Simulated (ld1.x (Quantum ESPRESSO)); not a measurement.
# A PAW potential for Zn, from input to tests

Do these settings give a usable potential? It is generated, then checked for transferability, scattering, ghosts and hardness.

The numbers are computed with ld1.x (Quantum ESPRESSO) 7.5 (PBEsol, scalar-relativistic, spin-unpolarised reference atom).

### 1 Settings

Typed settings, in words:

* element: zinc (Zn, Z = 30)
* type: PAW
* frozen core: [Ne]
* valence charge: 20
* reference configuration: 3s2 3p6 3d10 4s2 4p0
* partial waves: 3s (bound): rcut 1.10, rcutus 1.30 bohr; 4s (bound): rcut 1.10, rcutus 1.30 bohr; 3p (bound): rcut 1.05, rcutus 1.25 bohr; 4p (bound, empty): rcut 1.05, rcutus 1.25 bohr; 3d (bound): rcut 0.75, rcutus 0.95 bohr; 3d channel at 0.65 Ry: rcut 0.75, rcutus 0.95 bohr
* local potential: all-electron potential smoothed inside 0.75 bohr (lloc = -1)
* core correction: Bessel-smoothed model core inside 0.85 bohr
* augmentation charge: BESSEL, radius 0.80 bohr

The outer shells as boxes (Hund's rule for the drawing; the calculation is spin-unpolarised):

```
[Ne] core
3s [↑↓]
3p [↑↓][↑↓][↑↓]
3d [↑↓][↑↓][↑↓][↑↓][↑↓]
4s [↑↓]
4p [  ][  ][  ]
```

An earlier all-electron run gives the scale for the radii.

All-electron outer shells of the reference configuration (PBEsol, scalar-relativistic, ld1.x):

```
shell  level (eV)  outermost node (bohr)  outermost maximum (bohr)
   2s    -1157.28                   0.07                      0.19
   2p    -1003.46                      –                      0.15
   3s     -128.92                   0.28                      0.59
   3p      -83.26                   0.25                      0.59
   3d      -10.17                      –                      0.56
   4s       -6.00                   0.85                      2.09
   4p       -1.07                   0.92                      3.04
```

### 2 Generation

The input, Zn.in:

```
 &input
   title='Zn', zed=30., rel=1, dft='PBESOL', iswitch=3,
   config='[Ar] 3d10 4s2 4p0',
   nld=3, rlderiv=1.40, eminld=-11.0, emaxld=5.0, deld=0.04
 /
 &inputp
   pseudotype=3, lpaw=.true., tm=.true., lloc=-1, rcloc=0.75,
   nlcc=.true., new_core_ps=.true., rcore=0.85,
   which_augfun='BESSEL', rmatch_augfun=0.80,
   file_pseudopw='Zn.UPF', file_wfcaegen='ae.wfc', file_wfcncgen='nc.wfc', file_beta='beta', file_chi='chi', file_wfcusgen='us.wfc'
 /
6
3S  1  0   2.00   0.00  1.10  1.30  0.0
4S  2  0   2.00   0.00  1.10  1.30  0.0
3P  2  1   6.00   0.00  1.05  1.25  0.0
4P  3  1   0.00   0.00  1.05  1.25  0.0
3D  3  2  10.00   0.00  0.75  0.95  0.0
3D  3  2   0.00   0.65  0.75  0.95  0.0
 &test
   configts(1)='3s2 3p6 3d10 4s2 4p0'
 /
```

Launch:

```
ld1.x < Zn.in > Zn.out
```

What the program wrote to Zn.out (without the banner and most projector matrices):

```text
     Program LD1 v.7.5
     --------------------------- All-electron run ----------------------------

     Zn
     scalar relativistic calculation

     atomic number is 30.00
     dft =PBESOL   lsd =0 sic =0 latt =0  beta=0.20 tr2=1.0E-14
     Exchange-correlation= PBESOL
                           (   1   4  10   8   0   0   0)
     mesh =1201 r(mesh) =  99.36527 a.u. xmin = -7.00 dx = 0.01250
     1 Ry =  13.60569312 eV, c = 137.03599908

     n l     nl                  e(Ry)          e(Ha)          e(eV)
     1 0     1S 1( 2.00)      -699.5044      -349.7522     -9517.2419
     2 0     2S 1( 2.00)       -85.0583       -42.5292     -1157.2776
     2 1     2P 1( 6.00)       -73.7533       -36.8766     -1003.4647
     3 0     3S 1( 2.00)        -9.4756        -4.7378      -128.9227
     3 1     3P 1( 6.00)        -6.1192        -3.0596       -83.2557
     3 2     3D 1(10.00)        -0.7474        -0.3737       -10.1684
     4 0     4S 1( 2.00)        -0.4408        -0.2204        -5.9977
     4 1     4P 1( 0.00)        -0.0790        -0.0395        -1.0753

     final scf error:  5.9E-15 reached in  28 iterations

     Etot =   -3589.203378 Ry,   -1794.601689 Ha,  -48833.599715 eV

     Ekin =    3645.971382 Ry,    1822.985691 Ha,   49605.967760 eV
     Encl =   -8652.161112 Ry,   -4326.080556 Ha, -117718.648944 eV
     Eh   =    1557.122957 Ry,     778.561478 Ha,   21185.737103 eV
     Exc  =    -140.136604 Ry,     -70.068302 Ha,   -1906.655635 eV

     normalization and overlap integrals

     s(1S/1S) =  1.000000  <r> =   0.0503  <r2> =    0.0034  r(max) =   0.0329
     s(2S/2S) =  1.000000  <r> =   0.2264  <r2> =    0.0604  r(max) =   0.1894
     s(2P/2P) =  1.000000  <r> =   0.1984  <r2> =    0.0483  r(max) =   0.1513
     s(3S/3S) =  1.000000  <r> =   0.6815  <r2> =    0.5371  r(max) =   0.5908
     s(3P/3P) =  1.000000  <r> =   0.7137  <r2> =    0.6024  r(max) =   0.5908
     s(3D/3D) =  1.000000  <r> =   0.9119  <r2> =    1.1332  r(max) =   0.5620
     s(4S/4S) =  1.000000  <r> =   2.6422  <r2> =    8.2026  r(max) =   2.0882
     s(4P/4P) =  1.000000  <r> =   4.2950  <r2> =   22.8714  r(max) =   3.0383

     ------------------------ End of All-electron run ------------------------

     --------------------- Generating PAW atomic setup --------------------

      Generating local potential from pseudized AE potential:
      Matching radius rcloc =   0.7500

      Local pseudo, rcloc= 0.759 Estimated cut-off energy=    43.10 Ry

      Computing core charge for nlcc:

       r > 0.86 : true rho core
      Core charge pseudized with two Bessel functions
      Integrated core pseudo-charge :   0.05
      Wfc-us  3S rcutus= 1.315  Estimated cut-off energy=    32.39 Ry
      Wfc-us  4S rcutus= 1.315  Estimated cut-off energy=    66.86 Ry
      Wfc-us  3P rcutus= 1.251  Estimated cut-off energy=    54.31 Ry
      Wfc-us  4P rcutus= 1.251  Estimated cut-off energy=   102.31 Ry
      Wfc-us  3D rcutus= 0.950  Estimated cut-off energy=   126.78 Ry
      Wfc-us  3D rcutus= 0.950  Estimated cut-off energy=   134.30 Ry

     Required augmentation: BESSEL   radius:    0.800000
     Suggested rho cutoff for augmentation: 152.23 Ry

     Estimated PAW energy = -547.000099 Ryd

     The PAW screened D coefficients
     8.44425     9.56527     0.00000     0.00000     0.00000     0.00000
     9.56527     6.20913     0.00000     0.00000     0.00000     0.00000
     0.00000     0.00000    -1.68461     1.10182     0.00000     0.00000
     0.00000     0.00000     1.10182     0.32412     0.00000     0.00000
     0.00000     0.00000     0.00000     0.00000    -1.93763    -1.19708
     0.00000     0.00000     0.00000     0.00000    -1.19708    -0.72689

     The PAW descreened D coefficients (US)
    13.21259    -0.63003     0.00000     0.00000     0.00000     0.00000
    -0.63003    -1.93859     0.00000     0.00000     0.00000     0.00000
     0.00000     0.00000    13.95652    -1.16806     0.00000     0.00000
     0.00000     0.00000    -1.16806    -1.34916     0.00000     0.00000
     0.00000     0.00000     0.00000     0.00000     6.71070     4.72562
     0.00000     0.00000     0.00000     0.00000     4.72562     3.32422

     ------------------- End of pseudopotential generation -------------------

     [... the all-electron block is printed once more ...]


     Computing logarithmic derivative in   1.40857
     Computing logarithmic derivative in   1.40857
     Computing the partial wave expansion
     R is outside the sphere for l=    0 j= 0.00
     R is outside the sphere for l=    0 j= 0.00
     R is outside the sphere for l=    1 j= 0.00
     R is outside the sphere for l=    1 j= 0.00
     R is outside the sphere for l=    2 j= 0.00
     R is outside the sphere for l=    2 j= 0.00

     ---------------------- Testing the pseudopotential ----------------------

     Zn
     scalar relativistic calculation

     atomic number is 30.00   valence charge is 20.00
     dft = SLA  PW   PSX  PSC   lsd =0 sic =0 latt =0  beta=0.20 tr2=1.0E-14
     mesh =1201 r(mesh) =  99.36527 xmin = -7.00 dx = 0.01250

     n l     nl             e AE (Ry)        e PS (Ry)    De AE-PS (Ry)
     1 0     3S   1( 2.00)       -9.47565       -9.47561       -0.00004
     2 1     3P   1( 6.00)       -6.11918       -6.11914       -0.00004
     3 2     3D   1(10.00)       -0.74737       -0.74735       -0.00002
     2 0     4S   1( 2.00)       -0.44082       -0.44081       -0.00001
     3 1     4P   1( 0.00)       -0.07904       -0.07903       -0.00001

     eps = 6.6E-15  iter =  6

     Etot =   -3589.203378 Ry,   -1794.601689 Ha,  -48833.599715 eV
     Etotps =  -547.000176 Ry,    -273.500088 Ha,   -7442.316534 eV

     Ekin =     502.725656 Ry,     251.362828 Ha,    6839.931000 eV
     Encl =   -1312.181586 Ry,    -656.090793 Ha,  -17853.139981 eV
     Ehrt =     402.592462 Ry,     201.296231 Ha,    5477.549493 eV
     Ecxc =    -140.136708 Ry,     -70.068354 Ha,   -1906.657046 eV
     (Ecc =      -0.035707 Ry,      -0.017854 Ha,      -0.485822 eV)

     ---------------------- End of pseudopotential test ----------------------
```

Run time: 2.4 s. Hardware: 1 thread of Neoverse-V2, shared host. This counts the later configuration tests of the new file too.

Partial waves on a coarse radial grid (AE all-electron, PS pseudo):

| r (bohr) | 4s AE | 4s PS | 3s AE | 3s PS |
| --- | --- | --- | --- | --- |
| 0.065 | -0.0001 | 0.1959 | 0.0034 | 0.2113 |
| 0.130 | -0.1583 | 0.3776 | -0.6709 | 0.4150 |
| 0.195 | -0.1386 | 0.5322 | -0.6139 | 0.6039 |
| 0.260 | -0.0203 | 0.6497 | -0.1441 | 0.7717 |
| 0.325 | 0.1107 | 0.7232 | 0.3996 | 0.9129 |
| 0.390 | 0.2107 | 0.7503 | 0.8469 | 1.0238 |
| 0.455 | 0.2659 | 0.7324 | 1.1464 | 1.1022 |
| 0.520 | 0.2784 | 0.6744 | 1.3052 | 1.1473 |
| 0.585 | 0.2567 | 0.5843 | 1.3532 | 1.1601 |
| 0.650 | 0.2105 | 0.4716 | 1.3235 | 1.1431 |
| 0.715 | 0.1483 | 0.3464 | 1.2447 | 1.1000 |
| 0.780 | 0.0771 | 0.2182 | 1.1386 | 1.0356 |
| 0.845 | 0.0021 | 0.0948 | 1.0206 | 0.9552 |
| 0.910 | -0.0730 | -0.0182 | 0.9010 | 0.8644 |
| 0.975 | -0.1459 | -0.1178 | 0.7859 | 0.7686 |
| 1.040 | -0.2148 | -0.2031 | 0.6793 | 0.6728 |
| 1.105 | -0.2788 | -0.2754 | 0.5827 | 0.5812 |
| 1.170 | -0.3374 | -0.3369 | 0.4969 | 0.4968 |
| 1.235 | -0.3903 | -0.3903 | 0.4215 | 0.4216 |
| 1.300 | -0.4375 | -0.4375 | 0.3562 | 0.3562 |
| 1.365 | -0.4792 | -0.4792 | 0.2999 | 0.2999 |
| 1.430 | -0.5156 | -0.5156 | 0.2519 | 0.2519 |
| 1.495 | -0.5470 | -0.5470 | 0.2110 | 0.2110 |
| 1.560 | -0.5739 | -0.5739 | 0.1763 | 0.1763 |
| 1.625 | -0.5965 | -0.5965 | 0.1471 | 0.1471 |
| 1.690 | -0.6151 | -0.6151 | 0.1225 | 0.1225 |

### 3 Configuration tests

The input, Zn.test.in:

```
 &input
   title='Zn', zed=30., rel=1, dft='PBESOL', iswitch=2,
   config='[Ar] 3d10 4s2 4p0'
 /
 &test
   file_pseudo='Zn.UPF', nconf=8,
   configts(1)='3s2 3p6 3d10 4s2 4p0',
   configts(2)='3s2 3p6 3d10 4s1 4p0',
   configts(3)='3s2 3p6 3d10 4s0 4p0',
   configts(4)='3s2 3p6 3d9 4s0 4p0',
   configts(5)='3s2 3p6 3d9 4s2 4p0',
   configts(6)='3s2 3p6 3d8 4s0 4p0',
   configts(7)='3s2 3p6 3d10 4s1.5 4p0',
   configts(8)='3s2 3p6 3d9 4s2 4p1'
 /
```

Launch:

```
ld1.x < Zn.test.in > Zn.test.out
```

Zn.test.out, the pseudopotential blocks:

```text
     ---------------------- Testing the pseudopotential ----------------------

     Zn
     scalar relativistic calculation

     atomic number is 30.00   valence charge is 20.00
     dft =SLA  PW   PSX  PSC   lsd =0 sic =0 latt =0  beta=0.20 tr2=1.0E-14
     mesh =1201 r(mesh) =  99.36527 xmin = -7.00 dx = 0.01250

     n l     nl             e AE (Ry)        e PS (Ry)    De AE-PS (Ry)
     1 0     3S   1( 2.00)       -9.47565       -9.47561       -0.00004
     2 1     3P   1( 6.00)       -6.11918       -6.11914       -0.00004
     3 2     3D   1(10.00)       -0.74737       -0.74735       -0.00002
     2 0     4S   1( 2.00)       -0.44082       -0.44081       -0.00001
     3 1     4P   1( 0.00)       -0.07904       -0.07903       -0.00001

     eps = 9.9E-16  iter =  6

     Etot =   -3589.203378 Ry,   -1794.601689 Ha,  -48833.599715 eV
     Etotps =  -547.000176 Ry,    -273.500088 Ha,   -7442.316533 eV

     Ekin =     502.725656 Ry,     251.362828 Ha,    6839.931000 eV
     Encl =   -1312.181586 Ry,    -656.090793 Ha,  -17853.139980 eV
     Ehrt =     402.592462 Ry,     201.296231 Ha,    5477.549493 eV
     Ecxc =    -140.136708 Ry,     -70.068354 Ha,   -1906.657046 eV
     (Ecc =      -0.035707 Ry,      -0.017854 Ha,      -0.485822 eV)

     ---------------------- End of pseudopotential test ----------------------

     ---------------------- Testing the pseudopotential ----------------------

     Zn
     [...]
     n l     nl             e AE (Ry)        e PS (Ry)    De AE-PS (Ry)
     1 0     3S   1( 2.00)      -10.18654      -10.18669        0.00015
     2 1     3P   1( 6.00)       -6.83114       -6.83128        0.00014
     3 2     3D   1(10.00)       -1.45468       -1.45492        0.00024
     2 0     4S   1( 1.00)       -1.02785       -1.02777       -0.00009
     3 1     4P   1( 0.00)       -0.56657       -0.56659        0.00002

     eps = 2.2E-15  iter = 10

     Etot =   -3588.475779 Ry,   -1794.237890 Ha,  -48823.700231 eV
     Etotps =  -546.272539 Ry,    -273.136270 Ha,   -7432.416531 eV
     dEtot_ae =       0.727599 Ry
     dEtot_ps =       0.727637 Ry,   Delta E=      -0.000038 Ry

     [...]
     ---------------------- End of pseudopotential test ----------------------

     ---------------------- Testing the pseudopotential ----------------------

     Zn
     [...]
     n l     nl             e AE (Ry)        e PS (Ry)    De AE-PS (Ry)
     1 0     3S   1( 2.00)      -11.00698      -11.00762        0.00064
     2 1     3P   1( 6.00)       -7.65251       -7.65313        0.00062
     3 2     3D   1(10.00)       -2.26633       -2.26714        0.00081
     2 0     4S   1( 0.00)       -1.67795       -1.67780       -0.00015
     3 1     4P   1( 0.00)       -1.13417       -1.13447        0.00030

     eps = 2.2E-15  iter = 11

     Etot =   -3587.127202 Ry,   -1793.563601 Ha,  -48805.351898 eV
     Etotps =  -544.923952 Ry,    -272.461976 Ha,   -7414.068069 eV
     dEtot_ae =       2.076176 Ry
     dEtot_ps =       2.076224 Ry,   Delta E=      -0.000047 Ry

     [...]
     ---------------------- End of pseudopotential test ----------------------

     ---------------------- Testing the pseudopotential ----------------------

     Zn
     [...]
     n l     nl             e AE (Ry)        e PS (Ry)    De AE-PS (Ry)
     1 0     3S   1( 2.00)      -12.54750      -12.54492       -0.00258
     2 1     3P   1( 6.00)       -9.17772       -9.17527       -0.00245
     3 2     3D   1( 9.00)       -3.72556       -3.72260       -0.00296
     2 0     4S   1( 0.00)       -2.59338       -2.59421        0.00083
     3 1     4P   1( 0.00)       -1.93722       -1.94089        0.00367

     eps = 5.9E-15  iter = 12

     Etot =   -3584.149866 Ry,   -1792.074933 Ha,  -48764.843178 eV
     Etotps =  -541.947058 Ry,    -270.973529 Ha,   -7373.565361 eV
     dEtot_ae =       5.053512 Ry
     dEtot_ps =       5.053118 Ry,   Delta E=       0.000394 Ry

     [...]
     ---------------------- End of pseudopotential test ----------------------

     ---------------------- Testing the pseudopotential ----------------------

     Zn
     [...]
     n l     nl             e AE (Ry)        e PS (Ry)    De AE-PS (Ry)
     1 0     3S   1( 2.00)      -10.73501      -10.73138       -0.00363
     2 1     3P   1( 6.00)       -7.36605       -7.36257       -0.00348
     3 2     3D   1( 9.00)       -1.93657       -1.93252       -0.00404
     2 0     4S   1( 2.00)       -1.17029       -1.17042        0.00013
     3 1     4P   1( 0.00)       -0.65881       -0.65898        0.00017

     eps = 8.7E-15  iter = 18

     Etot =   -3587.885309 Ry,   -1793.942655 Ha,  -48815.666476 eV
     Etotps =  -545.683614 Ry,    -272.841807 Ha,   -7424.403801 eV
     dEtot_ae =       1.318069 Ry
     dEtot_ps =       1.316562 Ry,   Delta E=       0.001507 Ry

     [...]
     ---------------------- End of pseudopotential test ----------------------

     ---------------------- Testing the pseudopotential ----------------------

     Zn
     [...]
     n l     nl             e AE (Ry)        e PS (Ry)    De AE-PS (Ry)
     1 0     3S   1( 2.00)      -14.28922      -14.27907       -0.01016  !
     2 1     3P   1( 6.00)      -10.90032      -10.89055       -0.00977  !
     3 2     3D   1( 8.00)       -5.38835       -5.37597       -0.01238  !
     2 0     4S   1( 0.00)       -3.61692       -3.61927        0.00235
     3 1     4P   1( 0.00)       -2.85998       -2.87556        0.01557  !

     eps = 4.3E-15  iter = 17

     Etot =   -3579.609029 Ry,   -1789.804514 Ha,  -48703.061946 eV
     Etotps =  -537.413033 Ry,    -268.706516 Ha,   -7311.876805 eV
     dEtot_ae =       9.594349 Ry
     dEtot_ps =       9.587143 Ry,   Delta E=       0.007206 Ry

     [...]
     ---------------------- End of pseudopotential test ----------------------

     ---------------------- Testing the pseudopotential ----------------------

     Zn
     [...]
     n l     nl             e AE (Ry)        e PS (Ry)    De AE-PS (Ry)
     1 0     3S   1( 2.00)       -9.81539       -9.81542        0.00003
     2 1     3P   1( 6.00)       -6.45945       -6.45948        0.00003
     3 2     3D   1(10.00)       -1.08586       -1.08594        0.00008
     2 0     4S   1( 1.50)       -0.72436       -0.72432       -0.00004
     3 1     4P   1( 0.00)       -0.30877       -0.30876       -0.00001

     eps = 3.0E-15  iter = 10

     Etot =   -3588.913068 Ry,   -1794.456534 Ha,  -48829.649846 eV
     Etotps =  -546.709847 Ry,    -273.354924 Ha,   -7438.366407 eV
     dEtot_ae =       0.290310 Ry
     dEtot_ps =       0.290329 Ry,   Delta E=      -0.000019 Ry

     [...]
     ---------------------- End of pseudopotential test ----------------------

     ---------------------- Testing the pseudopotential ----------------------

     Zn
     [...]
     n l     nl             e AE (Ry)        e PS (Ry)    De AE-PS (Ry)
     1 0     3S   1( 2.00)      -10.13531      -10.13107       -0.00424
     2 1     3P   1( 6.00)       -6.76609       -6.76199       -0.00410
     3 2     3D   1( 9.00)       -1.33799       -1.33359       -0.00440
     2 0     4S   1( 2.00)       -0.63730       -0.63716       -0.00014
     3 1     4P   1( 1.00)       -0.19018       -0.19009       -0.00008

     eps = 1.6E-15  iter = 15

     Etot =   -3588.300612 Ry,   -1794.150306 Ha,  -48821.316959 eV
     Etotps =  -546.098989 Ry,    -273.049494 Ha,   -7430.055254 eV
     dEtot_ae =       0.902766 Ry
     dEtot_ps =       0.901187 Ry,   Delta E=       0.001579 Ry

     [...]
     ---------------------- End of pseudopotential test ----------------------
```

The tests as a table, with energies relative to 3s2 3p6 3d10 4s2 4p0. The frozen-core shift comes from a second all-electron run, not shown, with the core orbitals held at their reference shape; it is that run's ΔE less the relaxed one.

```tsv
valence configuration	charge	ΔE all-electron (eV)	error AE − PS (meV)	frozen-core shift (meV)
3s2 3p6 3d10 4s1 4p0	+1	9.899	-0.5	+1.4
3s2 3p6 3d10 4s0 4p0	+2	28.248	-0.6	+3.5
3s2 3p6 3d9 4s0 4p0	+3	68.757	+5.4	-0.1
3s2 3p6 3d9 4s2 4p0	+1	17.933	+21	-4.0
3s2 3p6 3d8 4s0 4p0	+4	130.538	+98	-4.5
3s2 3p6 3d10 4s1.5 4p0	+0.5	3.950	-0.3	+0.6
3s2 3p6 3d9 4s2 4p1	0	12.283	+21	-4.5
```

### 4 Logarithmic derivatives

Taken from the files of the generation run. The phase is arctan(r·u′/u) with u = r·R, unwrapped, with energies in Ry. A pole is an energy at which the radial function vanishes at the test radius. The pseudo phase is shifted by a multiple of π to meet the all-electron one at the reference energy. Levels narrower than the energy grid can be missing from the poles. Left out: s, p, where the overlap operator is not positive , so their phases aren't trusted. The last column is the largest difference on the grid between −1 and +1 Ry.

| channel | radius (bohr) | reference (Ry) | poles AE | poles PS | window around the reference with phases within 0.05 rad (Ry) | largest difference near zero (rad) |
| --- | --- | --- | --- | --- | --- | --- |
| d | 1.41 | -0.75 | 0.34 | 0.34 | the whole range | 0.000 |

Phases (rad) along the scan:

| E (Ry) | d AE | d PS |
| --- | --- | --- |
| -11.00 | 1.359 | 1.359 |
| -10.52 | 1.354 | 1.354 |
| -10.04 | 1.349 | 1.349 |
| -9.56 | 1.343 | 1.343 |
| -9.08 | 1.337 | 1.337 |
| -8.60 | 1.331 | 1.331 |
| -8.12 | 1.323 | 1.323 |
| -7.64 | 1.315 | 1.315 |
| -7.16 | 1.306 | 1.306 |
| -6.68 | 1.296 | 1.296 |
| -6.20 | 1.285 | 1.285 |
| -5.72 | 1.271 | 1.271 |
| -5.24 | 1.256 | 1.256 |
| -4.76 | 1.236 | 1.236 |
| -4.28 | 1.213 | 1.213 |
| -3.80 | 1.183 | 1.183 |
| -3.32 | 1.142 | 1.142 |
| -2.84 | 1.082 | 1.082 |
| -2.36 | 0.985 | 0.984 |
| -1.88 | 0.795 | 0.795 |
| -1.40 | 0.321 | 0.321 |
| -0.92 | -0.663 | -0.663 |
| -0.44 | -1.259 | -1.259 |
| 0.04 | -1.490 | -1.490 |
| 0.52 | -1.608 | -1.608 |
| 1.00 | -1.682 | -1.682 |
| 1.48 | -1.738 | -1.738 |
| 1.96 | -1.784 | -1.784 |
| 2.44 | -1.827 | -1.827 |
| 2.92 | -1.870 | -1.870 |
| 3.40 | -1.915 | -1.916 |
| 3.88 | -1.966 | -1.967 |
| 4.36 | -2.027 | -2.028 |
| 4.84 | -2.100 | -2.102 |

### 5 Plane-wave convergence, by spherical Bessel functions

This step uses the generator's waves and projectors in a separate script. Basis: spherical Bessel functions vanishing at 20 bohr, q² up to the cutoff; potential fixed at the reference.

No cutoffs are read. The overlap operator is not positive in s, p (lowest eigenvalue -0.895), so the test is not defined there. The ghost test is not conclusive.

### 6 Summary of results

| quantity | value |
| --- | --- |
| cutoffs | not determined |
| bound ghosts | not determined |
| largest test error (AE − PS) | +98 meV, for 3s2 3p6 3d8 4s0 4p0 |
| largest phase difference near zero energy, channels read | 0.000 rad |
| lowest eigenvalue of the overlap (Bessel basis) | -0.895 (p) |

In words: The overlap operator is not positive definite in s, p, so a plane-wave run would break down once the basis is large enough. By total energies transferability is fair: the largest error is 98 meV on 130.5 eV, for 3s2 3p6 3d8 4s0 4p0. That test lies far up in energy; among those under 40 eV, nearer to bonding, the largest error is 21 meV. Freezing the core alone would shift it much less, so the error comes from the pseudisation. No cutoffs are read. Ghosts could not be judged. Near zero energy the phases of the channels with partial waves that could be evaluated agree within 0.001 rad. These are tests on the free atom; a crystal test is still owed.
